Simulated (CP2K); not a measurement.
**BSiNH5Cl (SMILES B[SiH](N)Cl): a chain of runs**

We compute a structure relaxation (GFN2-xTB), then a short trajectory (GFN2-xTB) of BSiNH5Cl. 

The results are computed with CP2K 2026.2.

## (1) The molecule

BSiNH5Cl: 9 atoms, total charge 0, spin state singlet. SMILES: `B[SiH](N)Cl`. Geometry: relaxed at GFN2-xTB. This is one conformer, not always the lowest. The run starts from this shape.

Bond lengths: B1–Si2 1.953 Å, Si2–N3 1.726 Å, Si2–Cl4 2.082 Å, B1–H5 1.168 Å, B1–H6 1.169 Å, Si2–H7 1.468 Å, N3–H8 1.007 Å, N3–H9 1.007 Å. Some angles: B1–Si2–N3 112.1°, B1–Si2–Cl4 105.7°, N3–Si2–Cl4 111.6°, B1–Si2–H7 122.5°, N3–Si2–H7 101.8°, Cl4–Si2–H7 102.8°, Si2–B1–H5 121.0°, Si2–B1–H6 122.2°, Si2–N3–H8 120.4°, Si2–N3–H9 120.3°.

## (2) A geometry optimisation at GFN2-xTB (run 1)

File calc.inp:

```
&GLOBAL
    PROJECT_NAME calc
    RUN_TYPE GEO_OPT
    PRINT_LEVEL LOW
&END GLOBAL

&FORCE_EVAL
    METHOD Quickstep
    &DFT
        &QS
            METHOD XTB
            EPS_DEFAULT 1.0E-10
            &XTB
                GFN_TYPE TBLITE
                &TBLITE
                    METHOD GFN2
                &END TBLITE
                CHECK_ATOMIC_CHARGES F
            &END XTB
        &END QS
        &POISSON
            PERIODIC NONE
            POISSON_SOLVER ANALYTIC
        &END POISSON
        &SCF
            SCF_GUESS ATOMIC
            EPS_SCF 1.0E-07
            MAX_SCF 150
            ADDED_MOS 4
            &DIAGONALIZATION
                ALGORITHM STANDARD
            &END DIAGONALIZATION
            &MIXING
                METHOD DIRECT_P_MIXING
                ALPHA 0.4
            &END MIXING
            &SMEAR ON
                METHOD FERMI_DIRAC
                ELECTRONIC_TEMPERATURE [K] 300
            &END SMEAR
        &END SCF
        &PRINT
            &MOMENTS
                PERIODIC F
                REFERENCE COM
                MAX_MOMENT 1
            &END MOMENTS
            &MULLIKEN OFF
            &END MULLIKEN
            &HIRSHFELD OFF
            &END HIRSHFELD
        &END PRINT
    &END DFT
    &SUBSYS
        &CELL
            ABC 11.2 11.8 11.5
            PERIODIC NONE
        &END CELL
        &COORD
            UNIT bohr
            B     -1.2208198     2.6360924    -1.1683799
            Si     0.6704370    -0.5009853    -0.7189274
            N      0.9080701    -1.3492645     2.4216651
            Cl    -1.2595592    -3.2181280    -2.8106275
            H     -0.8629812     3.9400223    -2.9139010
            H     -2.8009521     3.2682246     0.2396929
            H      3.2873298    -0.8010549    -1.5875400
            H      1.8174441    -2.9452138     2.9224803
            H     -0.5389688    -1.0296740     3.6155374
        &END COORD
        &TOPOLOGY
            &CENTER_COORDINATES
            &END CENTER_COORDINATES
        &END TOPOLOGY
    &END SUBSYS
&END FORCE_EVAL

&MOTION
    &GEO_OPT
        OPTIMIZER LBFGS
        MAX_ITER 100
        MAX_FORCE 4.5E-04
        RMS_FORCE 3.0E-04
    &END GEO_OPT
    &PRINT
        &TRAJECTORY
            &EACH
                GEO_OPT 1
            &END EACH
        &END TRAJECTORY
        &FORCES ON
            &EACH
                GEO_OPT 1
            &END EACH
        &END FORCES
        &RESTART OFF
        &END RESTART
        &RESTART_HISTORY OFF
        &END RESTART_HISTORY
    &END PRINT
&END MOTION
```

Started as:

```console
$ OMP_NUM_THREADS=1 cp2k.psmp calc.inp > calc.out
```

Output:

```text
CP2K| version string:                                       CP2K version 2026.2
[...]
 GLOBAL| Method name                                                        CP2K
[...]
 GLOBAL| Run type                                                        GEO_OPT
[...]
                             - Atoms:                                          9
[...]
                             - Spherical basis functions:                     31
[...]
 Number of electrons:                                                         24
[...]
  *** SCF run converged in    25 steps ***
[...]
 ENERGY| Total FORCE_EVAL ( QS ) energy [hartree]            -13.017137858980313
[...]
 OPT| Step number                                                              1
[...]
 OPT| Total energy [hartree]                                      -13.0171378947
[...]
 ***                    GEOMETRY OPTIMIZATION COMPLETED                      ***
[...]
  *** SCF run converged in     1 steps ***
[...]
  Fermi energy:                                                -0.33046651033772
[...]
 TB_DIPOLE| Moment [Debye]          0.96648993       1.84247502       1.94542982
 TB_DIPOLE| Derivative [a.u.]       0.00000000       0.00000000       0.00000000
 ENERGY| Total FORCE_EVAL ( QS ) energy [hartree]            -13.017137894663604
[...]
```

Run time: 0.38 s. Hardware: 1 thread of Arm Neoverse V1, shared host.

## (3) A short trajectory at GFN2-xTB (NVT dynamics, thermostat CSVR) (run 2)

File mol.inp:

```
&GLOBAL
    PROJECT_NAME mol
    RUN_TYPE MD
    PRINT_LEVEL LOW
    SEED 6380
&END GLOBAL

! ionic moves
&MOTION
    &MD
        ENSEMBLE NVT
        STEPS 80
        TIMESTEP 0.5
        TEMPERATURE 800
        &THERMOSTAT
            TYPE CSVR
            REGION GLOBAL
            &CSVR
                TIMECON [fs] 50
            &END CSVR
        &END THERMOSTAT
    &END MD
    &PRINT
        &TRAJECTORY
            &EACH
                MD 1
            &END EACH
        &END TRAJECTORY
        &FORCES ON
            &EACH
                MD 1
            &END EACH
        &END FORCES
        &RESTART OFF
        &END RESTART
        &RESTART_HISTORY OFF
        &END RESTART_HISTORY
    &END PRINT
&END MOTION

&FORCE_EVAL
    METHOD QS
    &DFT
        &QS
            METHOD XTB
            EPS_DEFAULT 1.0E-10
            &XTB
                GFN_TYPE TBLITE
                &TBLITE
                    METHOD GFN2
                &END TBLITE
                CHECK_ATOMIC_CHARGES F
            &END XTB
        &END QS
        &POISSON
            PERIODIC NONE
            POISSON_SOLVER ANALYTIC
        &END POISSON
        ! SCF settings
        &SCF
            SCF_GUESS ATOMIC
            EPS_SCF 1.0E-07
            MAX_SCF 150
            ADDED_MOS 4
            &DIAGONALIZATION
                ALGORITHM STANDARD
            &END DIAGONALIZATION
            &MIXING
                METHOD DIRECT_P_MIXING
                ALPHA 0.4
            &END MIXING
            &SMEAR ON
                METHOD FERMI_DIRAC
                ELECTRONIC_TEMPERATURE [K] 300
            &END SMEAR
        &END SCF
        &PRINT
            &MOMENTS
                PERIODIC F
                REFERENCE COM
                MAX_MOMENT 1
            &END MOMENTS
            &MULLIKEN OFF
            &END MULLIKEN
            &HIRSHFELD OFF
            &END HIRSHFELD
        &END PRINT
    &END DFT
    ! structure
    &SUBSYS
        &CELL
            ABC 11.2 11.8 11.5
            PERIODIC NONE
        &END CELL
        &COORD
            UNIT bohr
            B      9.1183273    13.4245294     9.3465155
            Si    11.0096370    10.2872627     9.7961324
            N     11.2475365     9.4391650    12.9369687
            Cl     9.0797618     7.5704054     7.7045419
            H      9.4764455    14.7286086     7.6013289
            H      7.5382668    14.0566220    10.7548622
            H     13.6265486     9.9872838     8.9274838
            H     12.1567650     7.8433763    13.4376327
            H      9.8002047     9.7586969    14.1304970
        &END COORD
        &TOPOLOGY
            &CENTER_COORDINATES
            &END CENTER_COORDINATES
        &END TOPOLOGY
    &END SUBSYS
&END FORCE_EVAL
```

Started as:

```console
$ OMP_NUM_THREADS=1 cp2k.psmp -i mol.inp > mol.out 2>&1
```

Output:

```text
CP2K| version string:                                       CP2K version 2026.2
[...]
 GLOBAL| Method name                                                        CP2K
[...]
 GLOBAL| Run type                                                             MD
[...]
                             - Atoms:                                          9
[...]
                             - Spherical basis functions:                     31
[...]
 Number of electrons:                                                         24
[...]
  *** SCF run converged in    25 steps ***
[...]
 ENERGY| Total FORCE_EVAL ( QS ) energy [hartree]            -13.017137894499164
[...]
 MD| Step number                                                               1
[...]
  *** SCF run converged in    16 steps ***
[...]
  Fermi energy:                                                -0.33688843140286
[...]
 TB_DIPOLE| Moment [Debye]          1.48266401       3.24758071       1.70005409
 TB_DIPOLE| Derivative [a.u.]       0.00012707      -0.00036178      -0.00009279
 ENERGY| Total FORCE_EVAL ( QS ) energy [hartree]            -13.001257679774001
[...]
 MD| Temperature [K]                             766.432490           734.213831
[...]
```

Run time: 3.6 s. Hardware: 1 thread of Arm Neoverse V1, shared host.

Step by step:

```
step  potential energy change (eV)  largest force (eV/Å)  temperature (K)
   0                        0.0000                0.0061              800
   4                        0.1050                1.5518              700
   8                        0.1829                1.8258              587
  12                        0.2408                1.8689              614
  16                        0.3349                2.6738              614
  20                        0.3696                3.0964              606
  24                        0.4640                3.6881              571
  28                        0.3645                2.7005              779
  32                        0.3939                2.3746              754
  36                        0.4184                1.9128              607
  40                        0.3772                1.3367              684
  44                        0.3843                2.1958              751
  48                        0.2750                1.6108              899
  52                        0.3503                2.4250              820
  56                        0.3322                2.2621              893
  60                        0.4278                2.4461              944
  64                        0.5886                2.7719              793
  68                        0.5929                2.4810              678
  72                        0.6572                2.7791              665
  76                        0.4580                1.4261              840
  80                        0.4321                1.7551              766
```

## (4) Outcome

```
                                                  quantity         value
                  run 1, GFN2-xTB: total energy at the end  -13.01714 Eh
run 1, GFN2-xTB: dipole moment (from atomic charges alone)        2.85 D
       run 2, GFN2-xTB: potential energy of the last frame  -13.00126 Eh
```

**Reading.** The dipole (run 1, GFN2-xTB) comes from point charges on the atoms alone, without atomic dipoles, so it is partial. The optimisation (run 1, GFN2-xTB) took 1 steps and changed the energy by -0.000 eV. The run spans only 40 fs, so it is not equilibrated: the temperature averages 816 K over its second half, against 800 K at the start.
